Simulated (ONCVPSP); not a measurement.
**An ONCV potential for copper, from input to tests**

Aim: build the potential from the settings below, then test how well it stands in for the atom: other configurations, scattering, ghost states and the plane-wave cutoff that it needs.

Program: ONCVPSP 4.0.1.1 (patched build). Reference atom: LDA (Perdew-Wang 92), scalar-relativistic, spherical and spin-unpolarised. All values are calculated.

### Step 1. Settings

Typed settings, in words:

```json
{
 "element": "copper (Cu, Z = 29)",
 "type": "optimised norm-conserving Vanderbilt (ONCV)",
 "frozen core": "[Ne]",
 "valence charge": "19",
 "reference configuration": "3s2 3p6 3d10 4s1",
 "partial waves": "3s+4s: rc 1.05 bohr, ncon 3, nbas 6, qcut 9.4 1/bohr, 2 projectors; 3p: rc 1.20 bohr, ncon 4, nbas 9, qcut 9.1 1/bohr, 2 projectors, debl 0.5 Ha; 3d: rc 0.80 bohr, ncon 5, nbas 9, qcut 22.1 1/bohr, 1 projector; f scattering state at 0.14 Ha: rc 1.15 bohr, ncon 4, nbas 9, qcut 9.5 1/bohr, 2 projectors, debl 2.1 Ha",
 "local potential": "polynomial inside 0.75 bohr (lpopt 3, dvloc0 0 Ha)",
 "core correction": "Teter function, fcfact 3, rcfact 1.35"
}
```

An earlier all-electron run gives the scale for the radii.

All-electron outer shells of the reference configuration (LDA (PZ), scalar-relativistic, ld1.x):

```json
{"shell": "2p", "level (eV)": "-916.44", "outermost node (bohr)": "–", "outermost maximum (bohr)": "0.16"}
{"shell": "3s", "level (eV)": "-114.15", "outermost node (bohr)": "0.29", "outermost maximum (bohr)": "0.61"}
{"shell": "3p", "level (eV)": "-72.03", "outermost node (bohr)": "0.26", "outermost maximum (bohr)": "0.62"}
{"shell": "3d", "level (eV)": "-5.32", "outermost node (bohr)": "–", "outermost maximum (bohr)": "0.60"}
{"shell": "4s", "level (eV)": "-4.87", "outermost node (bohr)": "0.89", "outermost maximum (bohr)": "2.24"}
{"shell": "4p", "level (eV)": "-0.79", "outermost node (bohr)": "0.98", "outermost maximum (bohr)": "3.52"}
```

### Step 2. The generation run

File Cu.dat:

```
# ATOM AND REFERENCE CONFIGURATION
# atsym  z   nc   nv     iexc    psfile
  Cu 29.00    3    4  -001012      upf
#
#   n    l    f
    1    0    2.00
    2    0    2.00
    2    1    6.00
    3    0    2.00
    3    1    6.00
    3    2   10.00
    4    0    1.00
#
# PSEUDOPOTENTIAL AND OPTIMIZATION
# lmax
    3
#
#   l,   rc,      ep,       ncon, nbas, qcut
    0    1.05    0.00    3    6    9.40
    1    1.20    0.00    4    9    9.10
    2    0.80    0.00    5    9   22.10
    3    1.15    0.14    4    9    9.50
#
# LOCAL POTENTIAL
# lloc, lpopt,  rc(5),   dvloc0
    4    3    0.75    0.00
#
# VANDERBILT-KLEINMAN-BYLANDER PROJECTORs
# l, nproj, debl
    0    2    3.70
    1    2    0.50
    2    1    3.10
    3    2    2.10
#
# MODEL CORE CHARGE
# icmod, fcfact, rcfact
    3    3.00    1.35
#
# LOG DERIVATIVE ANALYSIS
# epsh1, epsh2, depsh
   -6.00    5.00    0.04
#
# OUTPUT GRID
# rlmax, drl
    6.00    0.01
#
# TEST CONFIGURATIONS
# ncnf
    4
# nvcnf
#   n    l    f
    4
    3    0    2.00
    3    1    6.00
    3    2   10.00
    4    0    0.00
#
    4
    3    0    2.00
    3    1    6.00
    3    2    9.00
    4    0    0.00
#
    4
    3    0    2.00
    3    1    6.00
    3    2    8.00
    4    0    0.00
#
    5
    3    0    2.00
    3    1    6.00
    3    2    9.00
    4    0    1.00
    4    1    1.00
#
```

Launch:

```console
$ oncvpsp.x < Cu.dat > Cu.out
```

The output, Cu.out (without the consistency checks and plot data):

```text
ONCVPSP  (Optimized Norm-Conservinng Vanderbilt PSeudopotential)
scalar-relativistic version 4.0.1.1, modified

#   n    l    f        energy (Ha)
    1    0    2.00    -3.2461996E+02
    2    0    2.00    -3.8968717E+01
    2    1    6.00    -3.3678021E+01
    3    0    2.00    -4.1949477E+00
    3    1    6.00    -2.6471307E+00
    3    2   10.00    -1.9566612E-01
    4    0    1.00    -1.7853985E-01

Reference configufation results
  iterations    39
  all-electron total energy (Ha)   -1.65226354D+03

Begin loop to  construct optimized pseudo wave functions
and semi-local pseudopoentials for all angular momenta

Calculating optimized projector #   1

 for l=   0

    Fraction of norm inside rc  0.890226
    Optimizing pswf for qcut=   9.40 a_B^-1,  ecut=  44.14 Ha
    Residual kinetic energy error=  1.03D-04 Ha

    Energy error per electron        Cutoff
         Ha          eV             Ha
         0.01000     0.27211       25.73
         0.00100     0.02721       35.94
         0.00010     0.00272       44.78

Calculating optimized projector #   2

 for l=   0

    Fraction of norm inside rc  0.024272
    Optimizing pswf for qcut=   9.40 a_B^-1,  ecut=  44.14 Ha
    Residual kinetic energy error=  2.90D-05 Ha

    Energy error per electron        Cutoff
         Ha          eV             Ha
         0.01000     0.27211        9.14
         0.00100     0.02721       29.35
         0.00010     0.00272       39.50
         0.00001     0.00027       62.68

WARNING wellstate: negative energy specified for n= 4 l=  1
WARNING scattering state with energy  0.25000000
WARNING will be used for the first projector

   Wellstate for l =  1  n =  4
     eigenvalue =   0.2500
     asymptotic potential =   0.7500
     half-point radius =  3.3562

Calculating optimized projector #   1

 for l=   1

    Fraction of norm inside rc  0.913765
    Optimizing pswf for qcut=   9.11 a_B^-1,  ecut=  41.50 Ha
    Residual kinetic energy error=  2.21D-04 Ha

    Energy error per electron        Cutoff
         Ha          eV             Ha
         0.01000     0.27211       30.68
         0.00100     0.02721       37.18
         0.00010     0.00272       57.43
         0.00001     0.00027      182.95

Calculating optimized projector #   2

 for l=   1

    Fraction of norm inside rc  0.041051
    Optimizing pswf for qcut=   9.11 a_B^-1,  ecut=  41.50 Ha
    Residual kinetic energy error=  4.52D-05 Ha

    Energy error per electron        Cutoff
         Ha          eV             Ha
         0.01000     0.27211       24.04
         0.00100     0.02721       32.75
         0.00010     0.00272       39.28
         0.00001     0.00027       57.81

Calculating optimized projector #   1

 for l=   2

    Fraction of norm inside rc  0.451480
    Optimizing pswf for qcut=  22.10 a_B^-1,  ecut= 244.11 Ha
    Residual kinetic energy error=  2.03D-05 Ha

    Energy error per electron        Cutoff
         Ha          eV             Ha
         0.01000     0.27211      135.37
         0.00100     0.02721      167.56
         0.00010     0.00272      195.87
         0.00001     0.00027      872.05

   Wellstate for l =  3  n =  4
     eigenvalue =   0.1400
     asymptotic potential =   0.6400
     half-point radius = 20.5233

   Wellstate for l =  3  n =  5
     eigenvalue =   2.2400
     asymptotic potential =   2.7400
     half-point radius =  3.8504

Calculating optimized projector #   1

 for l=   3

    Fraction of norm inside rc  0.000001
    Optimizing pswf for qcut=   9.50 a_B^-1,  ecut=  45.12 Ha
    Residual kinetic energy error=  9.62D-10 Ha

    Energy error per electron        Cutoff
         Ha          eV             Ha
         0.01000     0.27211        0.23
         0.00100     0.02721        0.43
         0.00010     0.00272        0.92
         0.00001     0.00027        2.38

Calculating optimized projector #   2

 for l=   3

    Fraction of norm inside rc  0.018343
    Optimizing pswf for qcut=   9.50 a_B^-1,  ecut=  45.12 Ha
    Residual kinetic energy error=  3.38D-05 Ha

    Energy error per electron        Cutoff
         Ha          eV             Ha
         0.01000     0.27211       12.93
         0.00100     0.02721       27.35
         0.00010     0.00272       40.08
         0.00001     0.00027       51.73

Construct Vanderbilt / Kleinmman-Bylander projectors

B matrix Hermiticity error, ll=   0
   1   2    4.3736E-04

  Orthonormal projector coefficients  1.5507E+01  3.3009E+00

B matrix Hermiticity error, ll=   1
   1   2    3.3566E-04

  Orthonormal projector coefficients  4.5630E+00 -4.2611E+00

B matrix Hermiticity error, ll=   3
   1   2    6.7770E-08

  Orthonormal projector coefficients -1.1714E+01 -2.5824E+00

Model core correction analysis
  based on d2Exc/dn_idn_j

d2excae - all-electron derivatives

   -4.111604D-02   -3.848420D-02   -2.743010D-02   -1.784614D-03
   -3.848430D-02   -3.698857D-02   -2.694409D-02   -2.188155D-03
   -2.743036D-02   -2.694427D-02   -2.406293D-02   -7.434485D-03
   -1.784612D-03   -2.188100D-03   -7.431552D-03   -3.348891D-02

d2excps - pseudofunction derivatives with no core correction

   -4.572422D-02   -4.057461D-02   -3.151353D-02   -2.100064D-03
   -4.057479D-02   -3.939978D-02   -3.029851D-02   -2.262747D-03
   -3.151387D-02   -3.029870D-02   -2.651033D-02   -7.616736D-03
   -2.100122D-03   -2.262694D-03   -7.613807D-03   -3.350435D-02

rms 2nd derivative error    2.473731E-03

rmatch, rhocmatch    0.3417   91.9144

Teter function model core charge with specified parameters

d2excps - pseudofunction derivatives with core correction

   -4.025115D-02   -3.825026D-02   -2.925663D-02   -1.814549D-03
   -3.825024D-02   -3.805269D-02   -2.897406D-02   -2.146107D-03
   -2.925682D-02   -2.897425D-02   -2.517987D-02   -7.503109D-03
   -1.814543D-03   -2.146050D-03   -7.500177D-03   -3.348938D-02

rms 2nd derivative error    1.065539E-03

Pseudoatom total energy -197.195424

Diagnostic tests using Vanderbilt-Kleinman-Bylander pseudopotentials
  1 or more projectors used as specified by nproj input data

   l    rcore       rmatch      e in        delta e   norm test  slope test

   0   1.0520890   1.0840327  -4.1949477   0.0000618   1.0002487   1.0002614
   0   1.0520890   1.0840327  -0.1785398   0.0000078   1.0000767   1.0000682

   1   1.2000741   1.2365110  -2.6471307  -0.0000418   1.0002257   1.0002235
   1   1.2000741   1.2365110   0.2500000  -0.0000435   1.0003245   1.0003245

   2   0.8037914   0.8281963  -0.1956661   0.0000307   1.0000168   1.0000103

   3   1.1508592   1.1858018   0.1400000   0.0000650   1.0000698   1.0000698
   3   1.1508592   1.1858018   2.2400000   0.0001233   1.0001234   1.0001234

 Testing for bound ghosts
   n   l    E NL Schr. Eq   E Basis Diag.   E Cutoff

   1   0       -4.194886       -4.194920    115.34
   2   0       -0.178532        0.178401    115.34

   2   1       -2.647173       -2.647147    275.20

   3   2       -0.195635       -0.125584    532.09

 Testing for highly-localized positive-energy ghosts
       l    <radius>/rc     E Basis Diag.   E Cutoff

Test configuration 0

   n   l     f        eae           eps        diff
   1   0  2.0000 -324.61996195
   2   0  2.0000  -38.96871653
   2   1  6.0000  -33.67802090
   3   0  2.0000   -4.19494765   -4.19488581    6.18D-05
   3   1  6.0000   -2.64713068   -2.64717252   -4.18D-05
   3   2 10.0000   -0.19566612   -0.19563538    3.07D-05
   4   0  1.0000   -0.17853985   -0.17853209    7.75D-06

    Total energies and differences
      AE_ref= -1.65226354D+03  AE_tst= -1.65226354D+03  dif=  0.00D+00
      PS_ref= -1.97195424D+02  PS_tst= -1.97195424D+02  dif= -1.14D-12
      PSP excitation error=  1.14D-12

Test configuration 1

psatom: WARNING lschvkbb convergence error n,l,iter=   3   2  29
ea(ii),et,emin,emax -3.361497E-01 -3.697646E-01 -3.697646E-01 -3.697646E-01
run_config: WARNING for fully non-local PS atom, stg. 1
 WARNING no output for configuration 2

Test configuration 2

   n   l     f        eae           eps        diff
   1   0  2.0000 -325.56606652
   2   0  2.0000  -39.91728589
   2   1  6.0000  -34.62600406
   3   0  2.0000   -5.13741963   -5.13770429   -2.85D-04
   3   1  6.0000   -3.58579148   -3.58591334   -1.22D-04
   3   2  9.0000   -1.10195248   -1.10201614   -6.37D-05

    Total energies and differences
      AE_ref= -1.65226354D+03  AE_tst= -1.65115671D+03  dif=  1.11D+00
      PS_ref= -1.97195424D+02  PS_tst= -1.96088586D+02  dif=  1.11D+00
      PSP excitation error= -8.34D-06

Test configuration 3

psatom: WARNING lschvkbb convergence error n,l,iter=   3   2   3
ea(ii),et,emin,emax -1.956354E-01 -2.151989E-01 -2.151989E-01 -2.151989E-01
run_config: WARNING for fully non-local PS atom, stg. 1
 WARNING no output for configuration 4

Test configuration 4

   n   l     f        eae           eps        diff
   1   0  2.0000 -324.88816512
   2   0  2.0000  -39.25427274
   2   1  6.0000  -33.96159355
   3   0  2.0000   -4.46515840   -4.46615321   -9.95D-04
   3   1  6.0000   -2.91295545   -2.91330451   -3.49D-04
   3   2  9.0000   -0.43497308   -0.43491580    5.73D-05
   4   0  1.0000   -0.27092624   -0.27094679   -2.06D-05
   4   1  1.0000   -0.08295771   -0.08295411    3.59D-06

    Total energies and differences
      AE_ref= -1.65226354D+03  AE_tst= -1.65200840D+03  dif=  2.55D-01
      PS_ref= -1.97195424D+02  PS_tst= -1.96940364D+02  dif=  2.55D-01
      PSP excitation error=  7.17D-05
```

Run time: 6.8 s. Hardware: 1 thread of Intel Xeon Platinum 8259CL at 2.50GHz, shared host.

The projector energies used in the p channel were -2.647, 0.250 Ha; the program set a typed value aside.

Partial waves on a coarse radial grid (AE all-electron, PS pseudo):

| r (bohr) | 3s AE | 3s PS |
| --- | --- | --- |
| 0.060 | 0.1039 | 0.1664 |
| 0.120 | -0.5692 | 0.3313 |
| 0.180 | -0.6824 | 0.4927 |
| 0.240 | -0.3732 | 0.6477 |
| 0.300 | 0.0929 | 0.7924 |
| 0.360 | 0.5426 | 0.9222 |
| 0.420 | 0.8972 | 1.0320 |
| 0.480 | 1.1366 | 1.1174 |
| 0.540 | 1.2704 | 1.1749 |
| 0.600 | 1.3196 | 1.2029 |
| 0.660 | 1.3056 | 1.2009 |
| 0.720 | 1.2494 | 1.1713 |
| 0.780 | 1.1669 | 1.1175 |
| 0.840 | 1.0702 | 1.0443 |
| 0.900 | 0.9678 | 0.9575 |
| 0.960 | 0.8657 | 0.8632 |
| 1.020 | 0.7677 | 0.7674 |
| 1.080 | 0.6760 | 0.6759 |
| 1.140 | 0.5919 | 0.5917 |
| 1.200 | 0.5157 | 0.5156 |
| 1.260 | 0.4476 | 0.4475 |
| 1.320 | 0.3871 | 0.3870 |
| 1.380 | 0.3339 | 0.3338 |
| 1.440 | 0.2873 | 0.2872 |
| 1.500 | 0.2466 | 0.2466 |
| 1.560 | 0.2114 | 0.2113 |

Densities times 4π (e/bohr³); a dash where the program caps the true core:

| r (bohr) | pseudo valence | true core | model core |
| --- | --- | --- | --- |
| 0.060 | 17.63 | – | 261.3 |
| 0.180 | 42.85 | – | 169.1 |
| 0.300 | 83.24 | 186.2 | 68.09 |
| 0.420 | 89.38 | 23.39 | 15.29 |
| 0.540 | 70.62 | 2.694 | 1.441 |
| 0.660 | 49.04 | 0.2985 | 0.01141 |
| 0.780 | 31.17 | 0.03302 | 0.005587 |
| 0.900 | 18.6 | 0.003657 | 0.0001139 |
| 1.020 | 10.89 | 0.0004097 | 0.0002576 |
| 1.140 | 6.513 | 4.679e-05 | 3.115e-06 |
| 1.260 | 4.021 | 5.443e-06 | 2.636e-05 |
| 1.380 | 2.57 | 6.649e-07 | 8.243e-08 |
| 1.500 | 1.705 | 1e-07 | 0 |

### Step 3. Transferability, from the output's test configurations

2 tests gave no usable energy difference (3s2 3p6 3d10 4s0; 3s2 3p6 3d8 4s0).

Excitation and ionisation energies from 3s2 3p6 3d10 4s1, with the error of the potential.

```csv
valence configuration,charge,ΔE all-electron (eV),error AE − PS (meV)
3s2 3p6 3d9 4s0,+2,30.118,-0.2
3s2 3p6 3d9 4s1 4p1,0,6.942,+2.0
```

### Step 4. Does it scatter like the atom?

Taken from the files of the generation run. The phase is arctan(r·R′/R) of the radial function R, unwrapped, with energies in Ha. A pole is an energy at which the radial function vanishes at the test radius. The pseudo phase is shifted by a multiple of π to meet the all-electron one at the reference energy. Levels narrower than the energy grid can be missing from the poles. The last column is the largest difference on the grid between −0.5 and +0.5 Ha.

```tsv
channel	radius (bohr)	reference (Ha)	poles AE	poles PS	window around the reference with phases within 0.05 rad (Ha)	largest difference near zero (rad)
s	1.06	-0.18	-2.64	-2.64	the whole range	0.000
p	1.21	-2.65	-1.79	-1.79	the whole range	0.000
d	0.81	-0.20	4.36	4.49	the whole range	0.000
f	1.16	0.14	none	none	the whole range	0.000
```

Phases (rad) along the scan:

| E (Ha) | d AE | d PS | f AE | f PS |
| --- | --- | --- | --- | --- |
| -5.96 | 0.931 | 0.935 | 1.317 | 1.317 |
| -5.40 | 0.866 | 0.870 | 1.306 | 1.306 |
| -4.84 | 0.783 | 0.788 | 1.295 | 1.295 |
| -4.28 | 0.676 | 0.681 | 1.282 | 1.282 |
| -3.72 | 0.535 | 0.540 | 1.268 | 1.268 |
| -3.16 | 0.348 | 0.353 | 1.252 | 1.252 |
| -2.60 | 0.107 | 0.112 | 1.233 | 1.233 |
| -2.04 | -0.175 | -0.172 | 1.211 | 1.211 |
| -1.48 | -0.464 | -0.462 | 1.185 | 1.185 |
| -0.92 | -0.719 | -0.718 | 1.153 | 1.153 |
| -0.36 | -0.922 | -0.922 | 1.114 | 1.114 |
| 0.20 | -1.077 | -1.076 | 1.066 | 1.066 |
| 0.76 | -1.195 | -1.194 | 1.003 | 1.003 |
| 1.32 | -1.287 | -1.285 | 0.919 | 0.919 |
| 1.88 | -1.360 | -1.358 | 0.803 | 0.803 |
| 2.44 | -1.421 | -1.417 | 0.637 | 0.637 |
| 3.00 | -1.472 | -1.467 | 0.396 | 0.396 |
| 3.56 | -1.516 | -1.510 | 0.066 | 0.066 |
| 4.12 | -1.555 | -1.548 | -0.313 | -0.313 |
| 4.68 | -1.591 | -1.582 | -0.651 | -0.651 |

### Step 5. Plane-wave cutoff and ghosts

Read off the output, the cutoffs (Ha) at which the residual kinetic energy of the hardest occupied pseudo-wave falls to 1 and 0.1 mHa per electron: 168 Ha and 196 Ha.

The program's own ghost test: no bound ghost flagged; no localised positive-energy state flagged.

Cutoff (Ha) at which the first wave of each channel reaches a given error (Ha per electron):

| error | s | p | d | f |
| --- | --- | --- | --- | --- |
| 1.0e-02 | 25.7 | 30.7 | 135.4 | 0.2 |
| 3.2e-03 | 31.6 | 34.2 | 152.3 | 0.3 |
| 1.0e-03 | 35.9 | 37.2 | 167.6 | 0.4 |
| 3.2e-04 | 39.7 | 40.3 | 181.2 | 0.6 |
| 1.0e-04 | 44.8 | 57.4 | 195.9 | 0.9 |
| 3.2e-05 | 89.2 | 132.3 | 213.1 | 1.4 |

### Step 6. Results

| quantity | value |
| --- | --- |
| cutoffs for 1 and 0.1 mHa per electron, occupied waves | 168 Ha and 196 Ha |
| bound ghosts | none found |
| GHOST(+) flags | none at low energy |
| largest test error (AE − PS) | +2.0 meV, for 3s2 3p6 3d9 4s1 4p1 (2 tests unsolved) |
| largest phase difference near zero energy, channels read | 0.000 rad |
| rms error of d²Exc/dn², without and with the model core | 2.47 and 1.07 mHa |
| projector energies reset by the program | p: -2.647, 0.250 Ha |

In words: The worst unpolarised test, 3s2 3p6 3d9 4s1 4p1, is off by 2.0 meV on 6.9 eV; by total energies transferability rates as very good where solved. Of the tests 2 gave no usable energy difference, which is a warning in itself. By its cutoff, 168 Ha for the looser tolerance, it is very hard. At the looser tolerance the 3d wave is the slowest; 3p needs 37 Ha. It is free of bound ghosts as far as tested. Near zero energy the phases of the channels with partial waves agree within 0.001 rad. All of this concerns the isolated atom, not yet a solid.
